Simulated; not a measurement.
# ZrRh (CsCl type): bands and what follows from them

Aim: the bands of ZrRh (CsCl type) near the Fermi level, with what follows from them: the Fermi surface and transport coefficients.

Computed with an electronic-structure code (DFT PBEsol, scalar-relativistic, plane waves, PAW, unless a step's input says otherwise).

6 further runs of the same task are left out: 6 set aside as unsound or not needed.

### 1 Starting point

It takes space group Pm-3m (No. 221, cubic). Conventional cell: a = 3.295 Å, b = 3.295 Å, c = 3.295 Å, α = 90.00°, β = 90.00°, γ = 90.00°. Zr (site symmetry m-3m) has 8 Rh at 2.85 Å in its first shell of neighbours. Rh (site symmetry m-3m) has 8 Zr at 2.85 Å in its first shell of neighbours.

Coordinates:

```xyz
2
Lattice="3.2950 0.0000 0.0000 0.0000 3.2950 0.0000 0.0000 0.0000 3.2950" Properties=species:S:1:pos:R:3 pbc="T T T"
Zr    0.0000    0.0000    0.0000
Rh    1.6475    1.6475    1.6475
```

The cell is the measured one, not relaxed. At PBEsol, an earlier run found -6.54 GPa for this cell of 17.887 Å³/atom (10×10×10 mesh), metallic. The cell is stretched at this level.

### 2 Bands on a fine mesh, Fermi surface

The input, input.yaml:

```yaml
crystal:
  lattice:
    - [3.2949970104, 0.0, 0.0]
    - [0.0, 3.2949970104, 0.0]
    - [0.0, 0.0, 3.2949970104]
  atoms:
    - { symbol: Zr, position: [0.0, 0.0, 0.0] }
    - { symbol: Rh, position: [0.5, 0.5, 0.5] }
basis:
  ecutwfc: 420
  ecutrho_ratio: 4
kpoints:
  mp_grid: { grid: [10, 10, 10] }
hamiltonian:
  xc: pbesol
scf:
  occupations: { method: gaussian, width: 0.05 }
output:
  forces: true
  stress: true
  eigenvalues: true
  eigenstates:
    nscf_kmesh: { grid: [18, 18, 18] }
    de_dk: true
    e_range: [-2.5, 2.5]
  write_density: true
  write_potential: true
  elf: true
  volumetric_format: npy
```

The run is started by

```console
$ dft run input.yaml --threads 4 --pin off --max-ram 9216MiB --backend cpu --events-out ev --progress --plain --runs-dir out
```

The log of the run, shortened:

```text
Warning: RAYON_NUM_THREADS=4 ignored (pool sized by the plan → 4); use --threads N
[...]
Pseudopotentials: kind: paw
Pseudopotential: Zr, paw, valence charge 12, recommended cutoff 420 eV (normal), Zr.paw
Pseudopotential: Rh, paw, valence charge 17, recommended cutoff 420 eV (normal), Rh.paw
Functional definition: PBEsol
[...]
Crystal: 2 atoms, lattice volume = 35.774 Å³
Basis set: ecut = 420 eV, 739 PW (Γ), exchange–correlation on 48×48×48 points (8 copies of the dense FFT grid, shifted against one another)
Bands: 19, of which v1, the nominal top of the filled ones, is band 15 counted from 1 (14 counted from 0)
Symmetry: 48 space group operations
Space group: Pm-3m (ITA 221), of the structure as read, at distance tolerance 3.3e-5 Å
k-points: 56 of 1000
[...]
SCF iter   1: F=—  HF=-10468.862231 eV  |F-HF|=—  |Δ(HF+E_count)|=         —  Δρ=8.07e-3  dr2=2.86e-2  ethr=1.77e-3  ⟨swp⟩=4.4  Hψ=4272  notcnv=0
[...]
SCF iter   7: F=-10468.858937 eV  HF=-10468.858937 eV  |F-HF|=7.28e-12  |Δ(HF+E_count)|=  3.64e-12  Δρ=2.06e-7  dr2=9.75e-12  ethr=1.00e-12  ⟨swp⟩=5.1  Hψ=5264  notcnv=0
[...]
NSCF: frozen V_eff on 220 k-points
SCF converged after 7 iterations
Free energy (F): -10468.858937 eV
[...]
E sigma→0 (E₀):  -10468.858267 eV
Entropy (-TS):   -0.001340 eV (-0.670 meV/atom)
Fermi energy:    18.007120 eV
[...]
--- Forces (eV/Å), atoms counted from 1 ---
  atom   1  Zr    -0.00000000    -0.00000000    -0.00000000
  atom   2  Rh     0.00000000    -0.00000000    -0.00000000
[...]
--- Stress (GPa, compression-positive) ---
       -6.541484      -0.000000       0.000000
       -0.000000      -6.541484       0.000000
        0.000000       0.000000      -6.541484
  P = ⅓ Tr σ = -6.5415 GPa (-65.415 kbar)
--- Band table (eV; the first three rows and the last of 56) ---
  k-point 0: bands = ["-60.6030", "-31.2735", "-28.5179", "-28.5179", "-28.5179", "-9.1325", "-9.1325", "-9.1325", "10.9635", "13.0110", "13.0110", "15.6120", "15.6120", "15.6120", "18.9816", "18.9816", "22.0460", "22.0460", "22.0460"]
[...]
--- Fermi surface from the table of eigenstates, both spin states counted (twice the sheets' area in a run without spin) ---
  How far the three rows differ hints at the mesh's error and does not bound it.
  reading                E - E_F (eV)   area (Å⁻²)  resistivity times mean free path along x, y, z (Ω·m²), under one mean free path over the surface
  by tetrahedra               -0.0856       48.596  6.2910e-16  6.2910e-16  6.2910e-16
  by the states' slopes       -0.0986       47.543  6.4303e-16  6.4303e-16  6.4303e-16
  on every second point       -0.0537       47.161  6.4823e-16  6.4823e-16  6.4823e-16
```

It took 2.4 s on 4 threads of Arm Neoverse V2, shared host; peak memory 0.4 GiB.

Read off: volume 17.887 Å³/atom, pressure -6.54 GPa, metallic.

Bands that cross the Fermi level on the 18×18×18 mesh (edges cut at 2.5 eV from it):

```csv
spin,band,lowest (eV),highest (eV)
both,15,-1.29,1.02
both,16,-1.04,1.40
```

Density in a lattice plane of the grid's cell (edges 3.29 and 3.29 Å, at 0.000 of the third edge), which holds Zr.

Ten even steps from ' ' (0.15 e/Å³) to '@' (4.03 e/Å³):
```
%%@@@@@@##++::..                  ..::++##@@@@@@
@@@@@@%%**==::                      ::==**%%@@@@
%%%%##**==::..                      ..::==**##%%
**++++--::..                          ..::--++++
--::::....                              ....::::
....                                          ..
                                                
                                                
                                                
                                                
                                                
                                                
                                                
....                                          ..
--::::....                              ....::::
**++++--::..                          ..::--++++
%%%%##**==::..                      ..::==**##%%
@@@@@@%%**==::                      ::==**%%@@@@
%%@@@@@@##++::..                  ..::++##@@@@@@
**##@@@@%%++--..                  ..--++%%@@@@##
```
Columns run along the first of these edges and rows up along the second, over one cell in 24 and 20 even steps from the bottom left corner. Atoms in the plane (fractional): Zr at (0.00, 0.00).

ELF in the same plane.

Values, 12 rows by 12 columns:
```
0.37 0.61 0.79 0.56 0.18 0.15 0.22 0.15 0.18 0.56 0.79 0.61
0.77 0.79 0.71 0.35 0.15 0.22 0.30 0.22 0.15 0.35 0.71 0.79
0.63 0.56 0.35 0.17 0.19 0.31 0.37 0.31 0.19 0.17 0.35 0.56
0.20 0.18 0.15 0.19 0.29 0.36 0.38 0.36 0.29 0.19 0.15 0.18
0.12 0.15 0.22 0.31 0.36 0.36 0.35 0.36 0.36 0.31 0.22 0.15
0.18 0.22 0.30 0.37 0.38 0.35 0.33 0.35 0.38 0.37 0.30 0.22
0.12 0.15 0.22 0.31 0.36 0.36 0.35 0.36 0.36 0.31 0.22 0.15
0.20 0.18 0.15 0.19 0.29 0.36 0.38 0.36 0.29 0.19 0.15 0.18
0.63 0.56 0.35 0.17 0.19 0.31 0.37 0.31 0.19 0.17 0.35 0.56
0.77 0.79 0.71 0.35 0.15 0.22 0.30 0.22 0.15 0.35 0.71 0.79
0.37 0.61 0.79 0.56 0.18 0.15 0.22 0.15 0.18 0.56 0.79 0.61
0.00 0.37 0.77 0.63 0.20 0.12 0.18 0.12 0.20 0.63 0.77 0.37
```
Columns run along the first of these edges and rows up along the second, over one cell in 12 and 12 even steps from the bottom left corner. Atoms in the plane (fractional): Zr at (0.00, 0.00).

Both are smooth fields of the valence electrons: close to the nuclei they are not physical.

ELF in the plane through atom 1 (Zr) and two of its nearest Rh neighbours, 7.2 Å on a side, that atom in the middle and its first bond to the right.

Values, 10 rows by 13 columns:
```
0.44 0.12 0.32 0.29 0.36 0.29 0.26 0.31 0.16 0.48 0.27 0.17 0.35
0.35 0.66 0.23 0.43 0.77 0.75 0.35 0.18 0.75 0.23 0.77 0.21 0.28
0.76 0.24 0.29 0.23 0.52 0.51 0.28 0.24 0.32 0.76 0.60 0.17 0.29
0.27 0.28 0.26 0.33 0.32 0.20 0.16 0.13 0.22 0.26 0.27 0.26 0.29
0.43 0.74 0.63 0.27 0.17 0.74 0.66 0.74 0.17 0.29 0.64 0.73 0.42
0.42 0.73 0.64 0.29 0.17 0.74 0.66 0.74 0.17 0.27 0.63 0.74 0.43
0.29 0.26 0.27 0.26 0.22 0.13 0.16 0.20 0.32 0.33 0.26 0.28 0.27
0.29 0.17 0.60 0.76 0.32 0.24 0.28 0.51 0.52 0.23 0.29 0.24 0.76
0.28 0.21 0.77 0.23 0.75 0.18 0.35 0.75 0.77 0.43 0.23 0.66 0.35
0.35 0.17 0.27 0.48 0.16 0.31 0.26 0.29 0.36 0.29 0.32 0.12 0.44
```
Atoms in the plane (Å from the middle): Rh (2.9, 0.0), Rh (1.0, -2.7), Zr (1.9, 2.7), Rh (-1.0, 2.7), Zr (0.0, 0.0), Rh (-2.9, 0.0), Zr (-1.9, -2.7).

### 3 States of the whole zone by energy, transport at constant relaxation time

Changes to input.yaml since step 2:

```diff
@@ -21,9 +21,2 @@
   eigenvalues: true
-  eigenstates:
-    nscf_kmesh: { grid: [18, 18, 18] }
-    de_dk: true
-    e_range: [-2.5, 2.5]
-  write_density: true
-  write_potential: true
-  elf: true
-  volumetric_format: npy
+  states_by_energy: { minimum_broadening: 0.025 }
```

The run is started by

```console
$ dft run input.yaml --threads 4 --pin off --max-ram 9216MiB --backend cpu --events-out ev --progress --plain --runs-dir out
```

The log of the run:

```text
Warning: RAYON_NUM_THREADS=4 ignored (pool sized by the plan → 4); use --threads N
Engine: dft, aarch64-unknown-linux-gnu
[... 4 set-up lines as earlier in the session ...]
  exchange = pbesol_x
  correlation = pbesol_c
Crystal: 2 atoms, lattice volume = 35.774 Å³
Basis set: ecut = 420 eV, 739 PW (Γ), exchange–correlation on 48×48×48 points (8 copies of the dense FFT grid, shifted against one another)
Bands: 19, of which v1, the nominal top of the filled ones, is band 15 counted from 1 (14 counted from 0)
[... 2 set-up lines as earlier in the session ...]
k-points: 56 of 1000
Non-local potential: Zr, projectors of the file, l = 0: 3, l = 1: 2, l = 2: 2, l = 3: 2
Non-local potential: Rh, projectors of the file, l = 0: 3, l = 1: 2, l = 2: 2, l = 3: 1
PAW form: soft (Blöchl's): semilocal exchange-correlation on the pseudo side does not see the compensation charge
PAW frozen core: Zr, regenerated for the run's functional, and the local potential with it (the file was generated under x = pbe(κ = 0.804, μ = 0.2195149727645171), c = pbe(β = 0.06672455060314922))
PAW frozen core: Rh, regenerated for the run's functional, and the local potential with it (the file was generated under x = pbe(κ = 0.804, μ = 0.2195149727645171), c = pbe(β = 0.06672455060314922))
PAW one-centre angular grid: Zr, 590 points (default); XC on 64 Gauss nodes
PAW one-centre angular grid: Rh, 590 points (default); XC on 64 Gauss nodes
Initial density: superposition of atomic densities (neutral atoms: chi_scale 0, normalization atom), corrected by the library's trained network
Initial wavefunctions: pseudopotential atomic-orbital guess
Functional: x = pbesol(κ = 0.804, μ = 0.12345679012345678), c = pbesol(β = 0.046)
SCF iter   1: F=—  HF=-10468.862231 eV  |F-HF|=—  |Δ(HF+E_count)|=         —  Δρ=8.07e-3  dr2=2.86e-2  ethr=1.77e-3  ⟨swp⟩=4.4  Hψ=4272  notcnv=0
preconditioner: auto → none  [insulator: Δε(μ)=0.123 eV  Ē_g=5.061 eV  σ=0.050 eV  W_gap=0.81  n_scr=6 (ndim 8)  ℏωp=22.4 eV  f_vac=0.000  D(μ)=1.06/eV (n_scr^D=6)  ε∞_Penn≈20.6]
SCF iter   2: F=—  HF=-10468.859078 eV  |F-HF|=—  |Δ(HF+E_count)|=   3.15e-3  Δρ=2.27e-3  dr2=1.69e-3  ethr=9.88e-5  ⟨swp⟩=1.9  Hψ=1649  notcnv=0  defer=19
SCF iter   3: F=—  HF=-10468.858946 eV  |F-HF|=—  |Δ(HF+E_count)|=   1.32e-4  Δρ=7.46e-4  dr2=1.41e-4  ethr=5.84e-6  ⟨swp⟩=1.4  Hψ=1063  notcnv=0  defer=21
SCF iter   4: F=—  HF=-10468.858937 eV  |F-HF|=—  |Δ(HF+E_count)|=   9.61e-6  Δρ=7.84e-5  dr2=8.55e-7  ethr=4.85e-7  ⟨swp⟩=1.7  Hψ=1124  notcnv=0  defer=21
SCF iter   5: F=—  HF=-10468.858937 eV  |F-HF|=—  |Δ(HF+E_count)|=   4.84e-7  Δρ=8.96e-6  dr2=1.33e-8  ethr=2.95e-9  ⟨swp⟩=2.1  Hψ=1845  notcnv=0  defer=21
SCF iter   6: F=-10468.858937 eV  HF=-10468.858937 eV  |F-HF|=2.89e-10  |Δ(HF+E_count)|=  5.18e-10  Δρ=1.47e-6  dr2=5.53e-10  ethr=4.58e-11  ⟨swp⟩=3.2  Hψ=3630  notcnv=0
SCF 1 converged in 6 iterations: F = -10468.858937 eV  dr2 = 5.53e-10
NSCF: frozen V_eff on 8 k-points
SCF converged after 6 iterations
Free energy (F): -10468.858937 eV
Harris-Foulkes:  -10468.858937 eV  (|F-HF|=2.89e-10)
Internal energy: -10468.857597 eV  (E = F + TS)
E sigma→0 (E₀):  -10468.858267 eV
Entropy (-TS):   -0.001340 eV (-0.670 meV/atom)
Fermi energy:    18.007121 eV
--- Per-component energies (eV) ---
  E_band       = -216.456857
  E_kinetic    = 906.599561
  E_local      = -2480.034392  (includes V_loc(G=0)·N_el)
  E_nonlocal   = 438.706669
  E_hartree    = 870.595839
  E_xc         = -381.323217
  E_vxc        = -468.607058  (∫ρ·V_xc dr)
  E_paw        = -6424.433558  (= ΣΔE_a)
  E_vpaw       = -354.314939  (= ΣTr[D̂ρ^β])
  E_aug_tail   = 0.000847  (compensation charges beyond the density's cutoff)
  E_ewald      = -3399.411265
  E_core_change = 0.441920  (= ΣΔE_core)
  E_smearing   = -0.001340  (= −TS)
  E_closure    = -0.000000  (closes the sum)
  Σ components = -10468.858937   (vs F -10468.858937, Δ=0.00e0)
--- Forces (eV/Å), atoms counted from 1 ---
  atom   1  Zr    -0.00000000     0.00000000    -0.00000000
  atom   2  Rh     0.00000000    -0.00000000     0.00000000
  max |Σ_I F_I| component: 8.03e-29 eV/Å
--- Stress (GPa, compression-positive) ---
       -6.541519       0.000000       0.000000
       -0.000000      -6.541519       0.000000
        0.000000       0.000000      -6.541519
  P = ⅓ Tr σ = -6.5415 GPa (-65.415 kbar)
--- Band table (eV; the first three rows and the last of 56) ---
  k-point 0: bands = ["-60.6030", "-31.2735", "-28.5179", "-28.5179", "-28.5179", "-9.1325", "-9.1325", "-9.1325", "10.9635", "13.0110", "13.0110", "15.6120", "15.6120", "15.6120", "18.9816", "18.9816", "22.0460", "22.0460", "22.0460"]
  k-point 1: bands = ["-60.6028", "-31.2716", "-28.5202", "-28.5174", "-28.5174", "-9.1763", "-9.1305", "-9.1305", "11.1606", "13.0983", "13.1514", "15.5946", "15.5946", "15.6555", "18.8015", "19.0493", "21.4731", "21.4731", "21.9482"]
  k-point 2: bands = ["-60.6022", "-31.2669", "-28.5262", "-28.5162", "-28.5162", "-9.2894", "-9.1252", "-9.1252", "11.7207", "13.3514", "13.5252", "15.5564", "15.5564", "15.7747", "18.3127", "19.1741", "20.4501", "20.4501", "21.6901"]
  k-point 55: bands = ["-60.5960", "-31.1710", "-28.5538", "-28.5538", "-28.5538", "-9.4737", "-9.4737", "-9.4737", "14.6868", "14.6868", "14.6868", "15.7534", "15.7534", "15.7534", "16.9710", "16.9710", "22.6247", "22.6247", "23.3336"]
```

Wall time 22 s (4 threads of Arm Neoverse V2, shared host); peak memory 0.82 GiB.

This gives: volume 17.887 Å³/atom, pressure -6.54 GPa, a metal on this mesh.

A script then sums the file of states by energy over Fermi windows, for rigid-band transport at a constant relaxation time τ. Negative carriers are holes, and the chemical potential counts from the run's Fermi level:

```csv
T (K),electrons added (10¹⁹ cm⁻³),chemical potential (eV),σ/τ xx (10²⁰/Ω m s),Seebeck xx (μV/K),Lorenz xx (10⁻⁸ V²/K²)
300,0,-0.094,9.3,-5,2.41
300,1,-0.094,9.3,-5,2.41
300,-1,-0.094,9.3,-5,2.41
300,10,-0.092,9.32,-5,2.41
300,-10,-0.096,9.29,-5,2.41
300,100,-0.076,9.42,-5,2.41
300,-100,-0.112,9.17,-6,2.41
600,0,-0.096,9.2,-11,2.34
600,1,-0.095,9.2,-11,2.34
600,-1,-0.096,9.2,-11,2.34
600,10,-0.094,9.21,-11,2.34
600,-10,-0.097,9.19,-11,2.34
600,100,-0.077,9.32,-10,2.34
600,-100,-0.114,9.07,-12,2.34
900,0,-0.099,9.05,-16,2.25
900,1,-0.098,9.05,-16,2.25
900,-1,-0.099,9.05,-16,2.25
900,10,-0.097,9.06,-16,2.25
900,-10,-0.100,9.04,-16,2.25
900,100,-0.080,9.17,-15,2.25
900,-100,-0.117,8.92,-17,2.25
```

### 4 Results

| quantity | value |
| --- | --- |
| Fermi-surface area, spins summed | 48.60 Å⁻² |
| resistivity × mean free path, xx and zz | 0.63, 0.63 × 10⁻¹⁵ Ω m² |
| largest S²σ/τ along x | at 900 K with 100 × 10¹⁹ cm⁻³ holes, S = -17 μV/K |

In words: On the fine mesh the Fermi surface has sheets from 2 bands. Among the cases computed, S²σ/τ along x is largest at 900 K for hole doping of 100 × 10¹⁹ cm⁻³. That is the edge of the range tried, not a located peak.
